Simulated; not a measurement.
# Hs³⁺ in [Rn] 5f14 6d4 7d1: an all-electron calculation

Aim: the levels, the sizes of the orbitals and the parts of the energy of the hassium ion Hs3+.

The numbers are computed with a radial shooting solver on a logarithmic mesh, Libxc functionals (scalar-relativistic Kohn-Sham, exchange-only PBE, spin-polarised, spherical densities, point nucleus; open shells are filled with parallel spins first), except any that are marked as measured or tabulated.

## (1) The system

* element: hassium (Z = 108)
* charge: +3
* electrons: 105
* configuration: [Rn] 5f14 6d4 7d1

The outer shells:

Hs³⁺
```
[Rn] core
5f [↑↓][↑↓][↑↓][↑↓][↑↓][↑↓][↑↓]
6d [↑ ][↑ ][↑ ][↑ ][  ]
7d [↑ ][  ][  ][  ][  ]
```

In the logs a row gives level, spin channel, occupation and eigenvalue; Etot, Ekin, Encl (electron-nucleus), Eh (Hartree) and Exc are energies, all in hartree; err is the last residual, it the number of iterations.

## (2) The run

Settings of this run:

```text
Z 108
configuration [Rn] 5f14 6d4 7d1
relativity scalar-relativistic
functional pbe,
spin polarised
nucleus point
c 137.035999084
```

Output:

```text
1s      1   1.0000       -6438.42820690
2s      1   1.0000       -1288.63375167
2p      1   3.0000        -987.01593349
3s      1   1.0000        -342.37715196
3p      1   3.0000        -261.60663387
3d      1   5.0000        -209.93231091
4s      1   1.0000         -96.45881923
4p      1   3.0000         -70.34774191
4d      1   5.0000         -50.66466122
4f      1   7.0000         -31.82670751
5s      1   1.0000         -24.87829220
5p      1   3.0000         -16.31242012
5d      1   5.0000          -9.28754187
5f      1   7.0000          -2.85238352
6s      1   1.0000          -5.16828410
6p      1   3.0000          -3.02017864
6d      1   4.0000          -1.39076663
7d      1   1.0000          -0.53636962
1s      2   1.0000       -6438.42849618
2s      2   1.0000       -1288.62888258
2p      2   3.0000        -987.01144205
3s      2   1.0000        -342.37561015
3p      2   3.0000        -261.60506914
3d      2   5.0000        -209.92906273
4s      2   1.0000         -96.45485734
4p      2   3.0000         -70.34423204
4d      2   5.0000         -50.66041028
4f      2   7.0000         -31.82270067
5s      2   1.0000         -24.86840547
5p      2   3.0000         -16.30401320
5d      2   5.0000          -9.27914266
5f      2   7.0000          -2.82953147
6s      2   1.0000          -5.11893846
6p      2   3.0000          -2.92355540
6d      2   0.0000          -1.25873968
7d      2   0.0000          -0.42897501
Etot -42615.3072425234
Ekin 55470.04310399067
Encl -112654.4826049435
Eh 15198.834996049609
Exc -629.702737620172
err 1.0219096495980502e-08
it 16
```

## (3) Orbitals and density

Sizes of the orbitals, from the radial functions (bohr):

| level | occupation | energy (eV) | <r> | outermost maximum (interpolated) | 90 % within | nodes |
| --- | --- | --- | --- | --- | --- | --- |
| 1s down | 1 | -175199 | 0.01044 | 0.00574 | 0.0198 | 0 |
| 1s up | 1 | -175199 | 0.01044 | 0.00574 | 0.0198 | 0 |
| 2s up | 1 | -35066 | 0.04386 | 0.0366 | 0.0693 | 1 |
| 2s down | 1 | -35065 | 0.04386 | 0.0366 | 0.0693 | 1 |
| 2p up | 3 | -26858 | 0.04359 | 0.0335 | 0.0717 | 0 |
| 2p down | 3 | -26858 | 0.04359 | 0.0335 | 0.0717 | 0 |
| 3s up | 1 | -9316.6 | 0.1142 | 0.106 | 0.169 | 2 |
| 3s down | 1 | -9316.5 | 0.1142 | 0.106 | 0.169 | 2 |
| 3p up | 3 | -7118.7 | 0.1232 | 0.113 | 0.185 | 1 |
| 3p down | 3 | -7118.6 | 0.1232 | 0.113 | 0.185 | 1 |
| 3d up | 5 | -5712.5 | 0.1133 | 0.0936 | 0.175 | 0 |
| 3d down | 5 | -5712.5 | 0.1133 | 0.0936 | 0.175 | 0 |
| 4s up | 1 | -2624.8 | 0.2441 | 0.234 | 0.349 | 3 |
| 4s down | 1 | -2624.7 | 0.2441 | 0.234 | 0.349 | 3 |
| 4p up | 3 | -1914.3 | 0.2720 | 0.260 | 0.392 | 2 |
| 4p down | 3 | -1914.2 | 0.2720 | 0.260 | 0.392 | 2 |
| 4d up | 5 | -1378.7 | 0.2808 | 0.262 | 0.413 | 1 |
| 4d down | 5 | -1378.5 | 0.2808 | 0.262 | 0.413 | 1 |
| 4f up | 7 | -866.05 | 0.2679 | 0.222 | 0.408 | 0 |
| 4f down | 7 | -865.94 | 0.2679 | 0.222 | 0.408 | 0 |
| 5s up | 1 | -676.97 | 0.4859 | 0.469 | 0.683 | 4 |
| 5s down | 1 | -676.70 | 0.4859 | 0.469 | 0.683 | 4 |
| 5p up | 3 | -443.88 | 0.5601 | 0.535 | 0.793 | 3 |
| 5p down | 3 | -443.65 | 0.5602 | 0.535 | 0.793 | 3 |
| 5d up | 5 | -252.73 | 0.6370 | 0.590 | 0.920 | 2 |
| 5d down | 5 | -252.50 | 0.6367 | 0.590 | 0.919 | 2 |
| 6s up | 1 | -140.64 | 1.022 | 0.951 | 1.44 | 5 |
| 6s down | 1 | -139.29 | 1.015 | 0.947 | 1.43 | 5 |
| 6p up | 3 | -82.183 | 1.283 | 1.16 | 1.83 | 4 |
| 6p down | 3 | -79.554 | 1.269 | 1.15 | 1.81 | 4 |
| 5f up | 7 | -77.617 | 0.8024 | 0.670 | 1.23 | 1 |
| 5f down | 7 | -76.995 | 0.7956 | 0.669 | 1.21 | 1 |
| 6d up | 4 | -37.845 | 1.783 | 1.53 | 2.62 | 3 |
| 6d down | 0 | -34.252 | 1.783 | 1.51 | 2.63 | 3 |
| 7d up | 1 | -14.595 | 4.314 | 4.05 | 6.11 | 4 |

Radial density 4πr²ρ:

| r (bohr) | 4πr²ρ (e/bohr) |
| --- | --- |
| 0.000464 | 24.86 |
| 0.000756 | 42.36 |
| 0.00123 | 69.23 |
| 0.00202 | 106.3 |
| 0.00330 | 145.1 |
| 0.00537 | 167.1 |
| 0.00875 | 155.3 |
| 0.0142 | 142.1 |
| 0.0234 | 193.5 |
| 0.0381 | 217.3 |
| 0.0621 | 178.0 |
| 0.101 | 219.7 |
| 0.165 | 148.1 |
| 0.268 | 151.0 |
| 0.441 | 65.93 |
| 0.718 | 49.96 |
| 1.17 | 19.00 |
| 1.91 | 4.397 |
| 3.10 | 0.5366 |
| 5.10 | 0.2340 |

Radial Coulomb (F) and exchange (G) integrals, eV:

| integral | shells | value |
| --- | --- | --- |
| F0 | 7d, 7d | 5.662 |
| F2 | 7d, 7d | 3.108 |
| F4 | 7d, 7d | 2.143 |
| F0 | 7d, 6d | 7.073 |
| F2 | 7d, 6d | 1.957 |
| F4 | 7d, 6d | 0.931 |
| G0 | 7d, 6d | 0.425 |
| G2 | 7d, 6d | 0.589 |
| G4 | 7d, 6d | 0.501 |
| F0 | 7d, 5f | 7.576 |

X-ray form factor f at sin θ/λ (1/Å): 0.05: 103.80, 0.15: 96.88, 0.25: 87.71, 0.4: 73.93, 0.6: 59.81, 1: 42.68, 1.5: 31.16.

## (4) Summary of results

```
                        quantity                   value
                    total energy     -42615.3072 hartree
exchange-correlation share of it                  1.48 %
                            −T/E                  1.3016
          highest occupied level       7d up, -14.595 eV
    most extended occupied level  7d up, <r> = 4.31 bohr
 radius at density 0.001 e/bohr³               4.76 bohr
    maxima of the radial density                       5
```

What this shows: 7 principal shells are occupied and 5 maxima appear in the radial density; where shells overlap, one shows as a shoulder or not at all. −T/E is 1.302: with relativity the kinetic term as defined here no longer equals −E. This is not the tabulated ground configuration, so its levels and sizes aren't those of the ground state, and no measured value stands beside it.

Time and hardware: the run behind this took 0.43 s of wall time on one thread (processor not recorded).
